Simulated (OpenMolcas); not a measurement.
# Re⁴⁺ among point charges: CASSCF and CASPT2 levels and susceptibility, part 2 of 2

Aim: the splitting of the states of Re⁴⁺ in the field of 6 point charges, its lowest levels with spin-orbit coupling and its magnetic susceptibility.

OpenMolcas 26.06; ANO-RCC-VDZP, DKH2, active space 3 electrons in 5 orbitals (5d), orbitals: per spin and parity. Surroundings: 6 point charges of -1.1 e arranged as an octahedron (Oh), 2.25 Å from the ion.

## Step 6: CASPT2: IPEA 0.25, imaginary shift 0.1 (closed shells correlated: 5s 5p)

File a.inp:

```
>>> COPY JOB001 $Project.JobIph
&CASPT2
Multistate=10 1 2 3 4 5 6 7 8 9 10
NoMult
Frozen=14 16
IPEA=0.25
Imaginary=0.1
MaxIter=60
WThr=0.0 0.3 0.05
PrWF=0.5
NoMix
>>> COPY JOB002 $Project.JobIph
&CASPT2
Multistate=40 1 2 3 4 5 6 7 8 9 10 11 12 13 14 15 16 17 18 19 20 21 22
23 24 25 26 27 28 29 30 31 32 33 34 35 36 37 38 39 40
NoMult
Frozen=14 16
IPEA=0.25
Imaginary=0.1
MaxIter=60
WThr=0.0 0.3 0.05
PrWF=0.5
NoMix
```

Standard output:

```text
Orbital specifications:
      -----------------------

      Symmetry species                           1   2
                                                ag  au
      Frozen orbitals                           14  16
      Inactive orbitals                          1   3
      Active orbitals                            5   0
      Secondary orbitals                        16  13
      Deleted orbitals                           0   0
      Number of basis functions                 36  32
Type of calculation                        SS-CASPT2
      Fock operator                              state-specific
      IPEA shift                                 0.25
      Real shift                                 0.00
      Imaginary shift                            0.10
      The input orbitals will be transformed to quasi-canonical
Reference energy:      -16679.5744108851
      E2 (Non-variational):      -0.1736878859
      Shift correction:          -0.0000551618
      E2 (Variational):          -0.1737430477
      Total energy:          -16679.7481539328
      Residual norm:              0.0000008685
      Reference weight:           0.97155
      Contributions to the CASPT2 correlation energy
      Active & Virtual Only:         -0.0088687035
      One Inactive Excited:          -0.0740261006
      Two Inactive Excited:          -0.0907930818
Reference energy:      -16679.5546553790
      E2 (Non-variational):      -0.1747482258
      Shift correction:          -0.0000570979
      E2 (Variational):          -0.1748053236
      Total energy:          -16679.7294607027
      Residual norm:              0.0000000524
      Reference weight:           0.97107
      Contributions to the CASPT2 correlation energy
      Active & Virtual Only:         -0.0091378838
      One Inactive Excited:          -0.0747321805
      Two Inactive Excited:          -0.0908781614
::    CASPT2 Root  1     Total energy: -16679.74815393
::    CASPT2 Root  2     Total energy: -16679.72946070
::    CASPT2 Root  3     Total energy: -16679.72865060
::    CASPT2 Root  4     Total energy: -16679.72916809
::    CASPT2 Root  5     Total energy: -16679.71397179
::    CASPT2 Root  6     Total energy: -16679.71364639
::    CASPT2 Root  7     Total energy: -16679.71405842
::    CASPT2 Root  8     Total energy: -16679.67392434
::    CASPT2 Root  9     Total energy: -16679.67391879
::    CASPT2 Root 10     Total energy: -16679.67399189
Orbital specifications:
      -----------------------

      Symmetry species                           1   2
                                                ag  au
      Frozen orbitals                           14  16
      Inactive orbitals                          1   3
      Active orbitals                            5   0
      Secondary orbitals                        16  13
      Deleted orbitals                           0   0
      Number of basis functions                 36  32
Type of calculation                        SS-CASPT2
      Fock operator                              state-specific
      IPEA shift                                 0.25
      Real shift                                 0.00
      Imaginary shift                            0.10
      The input orbitals will be transformed to quasi-canonical
Reference energy:      -16679.5056774632
      E2 (Non-variational):      -0.1796404884
      Shift correction:          -0.0000977103
      E2 (Variational):          -0.1797381986
      Total energy:          -16679.6854156618
      Residual norm:              0.0000008186
      Reference weight:           0.96833
      Contributions to the CASPT2 correlation energy
      Active & Virtual Only:         -0.0124899548
      One Inactive Excited:          -0.0751297803
      Two Inactive Excited:          -0.0920207532
Reference energy:      -16679.5056774632
      E2 (Non-variational):      -0.1793741317
      Shift correction:          -0.0000976068
      E2 (Variational):          -0.1794717385
      Total energy:          -16679.6851492016
      Residual norm:              0.0000008307
      Reference weight:           0.96841
      Contributions to the CASPT2 correlation energy
      Active & Virtual Only:         -0.0124942483
      One Inactive Excited:          -0.0748602273
      Two Inactive Excited:          -0.0920196560
::    CASPT2 Root  1     Total energy: -16679.68541566
::    CASPT2 Root  2     Total energy: -16679.68514920
::    CASPT2 Root  3     Total energy: -16679.68247858
::    CASPT2 Root  4     Total energy: -16679.68242696
::    CASPT2 Root  5     Total energy: -16679.68250484
::    CASPT2 Root  6     Total energy: -16679.67422707
::    CASPT2 Root  7     Total energy: -16679.67099234
::    CASPT2 Root  8     Total energy: -16679.67122607
::    CASPT2 Root  9     Total energy: -16679.67107876
::    CASPT2 Root 10     Total energy: -16679.65977272
::    CASPT2 Root 11     Total energy: -16679.65980105
::    CASPT2 Root 12     Total energy: -16679.65972242
::    CASPT2 Root 13     Total energy: -16679.66161306
::    CASPT2 Root 14     Total energy: -16679.66133832
::    CASPT2 Root 15     Total energy: -16679.66163345
::    CASPT2 Root 16     Total energy: -16679.65337935
::    CASPT2 Root 17     Total energy: -16679.65303762
::    CASPT2 Root 18     Total energy: -16679.64937046
::    CASPT2 Root 19     Total energy: -16679.64934472
::    CASPT2 Root 20     Total energy: -16679.64940140
::    CASPT2 Root 21     Total energy: -16679.63681758
::    CASPT2 Root 22     Total energy: -16679.63677546
::    CASPT2 Root 23     Total energy: -16679.63678106
::    CASPT2 Root 24     Total energy: -16679.63625788
::    CASPT2 Root 25     Total energy: -16679.63626684
::    CASPT2 Root 26     Total energy: -16679.63611585
::    CASPT2 Root 27     Total energy: -16679.62088946
::    CASPT2 Root 28     Total energy: -16679.62077655
::    CASPT2 Root 29     Total energy: -16679.60712942
::    CASPT2 Root 30     Total energy: -16679.60478722
```

Time for this run: 5.7 s (1 thread of Arm Neoverse V1, shared host).

SS-CASPT2: lowest energy less the reference's lowest, -0.1737 hartree; reference weights 0.961 to 0.972.

States without spin-orbit coupling:

```tsv
state	degeneracy	E (cm-1)	free-ion L (%)
4A2	1	0	F (100)
4T2	3	4183	F (100)
4T1	3	7520	F (97)
2E	2	13799	G (75)
2T1	3	14416	G (67)
2A1	1	16225	G (100)
4T1	3	16287	P (97)
2T2	3	16912	G (82)
2T1	3	19012	H (51)
2T2	3	19399	H (75)
2E	2	20838	H (55)
2T1	3	21680	P (51)
2T1	3	24441	H (81)
2T2	3	24568	D (68)
2E	2	27944	D (46)
2A2	1	30951	F (100)
2T2	3	31446	F (97)
2T1	3	33103	F (95)
2E	2	47660	D (99)
2T2	3	49264	D (97)
```

With spin-orbit coupling:

| E (cm-1) | Degeneracy | Label | 2S+1 | g |
| --- | --- | --- | --- | --- |
| 0 | 4 | Γ8 | 4 |  |
| 5830 | 4 | Γ8 | 4 |  |
| 7260 | 2 | Γ7 | 4 | 0.56 0.56 0.56 |
| 10520 | 2 | Γ6 | 4 | 2.88 2.88 2.88 |
| 10580 | 4 | Γ8 | 4 |  |
| 11930 | 2 | Γ7 | 4 | 2.47 2.47 2.47 |
| 12930 | 4 | Γ8 | 4 |  |
| 13880 | 4 | Γ8 | 4 |  |
| 15410 | 2 | Γ6 | 4 | 4.23 4.23 4.23 |
| 16270 | 4 | Γ8 | 4 |  |
| 16710 | 2 | Γ6 | 4 | 1.97 1.97 1.97 |
| 20660 | 4 | Γ8 | 2 |  |
| 21220 | 2 | Γ6 | 2 | 1.41 1.41 1.41 |
| 22450 | 4 | Γ8 | 2 |  |
| 22820 | 2 | Γ7 | 2 | 2.55 2.55 2.55 |
| 23480 | 4 | Γ8 | 2 |  |
| 23960 | 2 | Γ6 | 2 | 3.18 3.18 3.18 |
| 24080 | 2 | Γ7 | 4 | 2.55 2.55 2.55 |
| 24260 | 4 | Γ8 | 4 |  |
| 28120 | 2 | Γ6 | 2 | 1.38 1.38 1.38 |
| 28750 | 4 | Γ8 | 2 |  |
| 29090 | 4 | Γ8 | 2 |  |
| 29560 | 2 | Γ7 | 2 | 3.68 3.68 3.68 |
| 30700 | 4 | Γ8 | 2 |  |

Powder χT (cm³ K/mol): 0.10 at 2 K, 0.10 at 5 K, 0.10 at 10 K, 0.10 at 20 K, 0.10 at 50 K, 0.11 at 100 K, 0.11 at 150 K, 0.12 at 200 K, 0.12 at 250 K, 0.13 at 300 K.

## Step 7: The methods side by side

A. CASSCF
B. SS-CASPT2, IPEA 0.25, imaginary shift 0.1 (closed shells correlated: 5s 5p)

```tsv
method	ground state	first state of that spin (cm-1)	first gap with spin-orbit (cm-1)	χT at 300 K
A	4A2	4T2 4336	5742.7	0.13
B	4A2	4T2 4183	5828.3	0.13
```

## Step 8: Results

What follows sums up all 2 parts.

| quantity | value |
| --- | --- |
| method | SS-CASPT2, IPEA 0.25, imaginary shift 0.1 (closed shells correlated: 5s 5p) |
| spin-free ground state | 4A2, 1-fold in its orbital part |
| first state of the same spin within the active space | 4T2 at 4180 cm⁻¹ |
| lowest level | 4-fold Γ8 |
| next level | 5828.3 cm⁻¹ |
| χT at 300 K | 0.13 cm³ K/mol |
| effective moment at 300 K | 1.02 μB |

Cost by method:

```tsv
method	time of its own steps	time with the reference
A. CASSCF	11 s	11 s
B. SS-CASPT2, IPEA 0.25, imaginary shift 0.1, +5s 5p	5.7 s	17 s
```

Times are of one thread on a shared host.

The spin-free ground state (4A2) comes to 100 % from free-ion F terms and keeps the highest spin of the shell. χT at 300 K is 0.13, against 1.88 cm³ K/mol for the spin alone, so spin-orbit coupling lowers it. CASPT2 does not keep the components of a term degenerate, and the means are used. The field of point charges can differ much from that of real complexes. This is an electrostatic model: the charges have no orbitals.
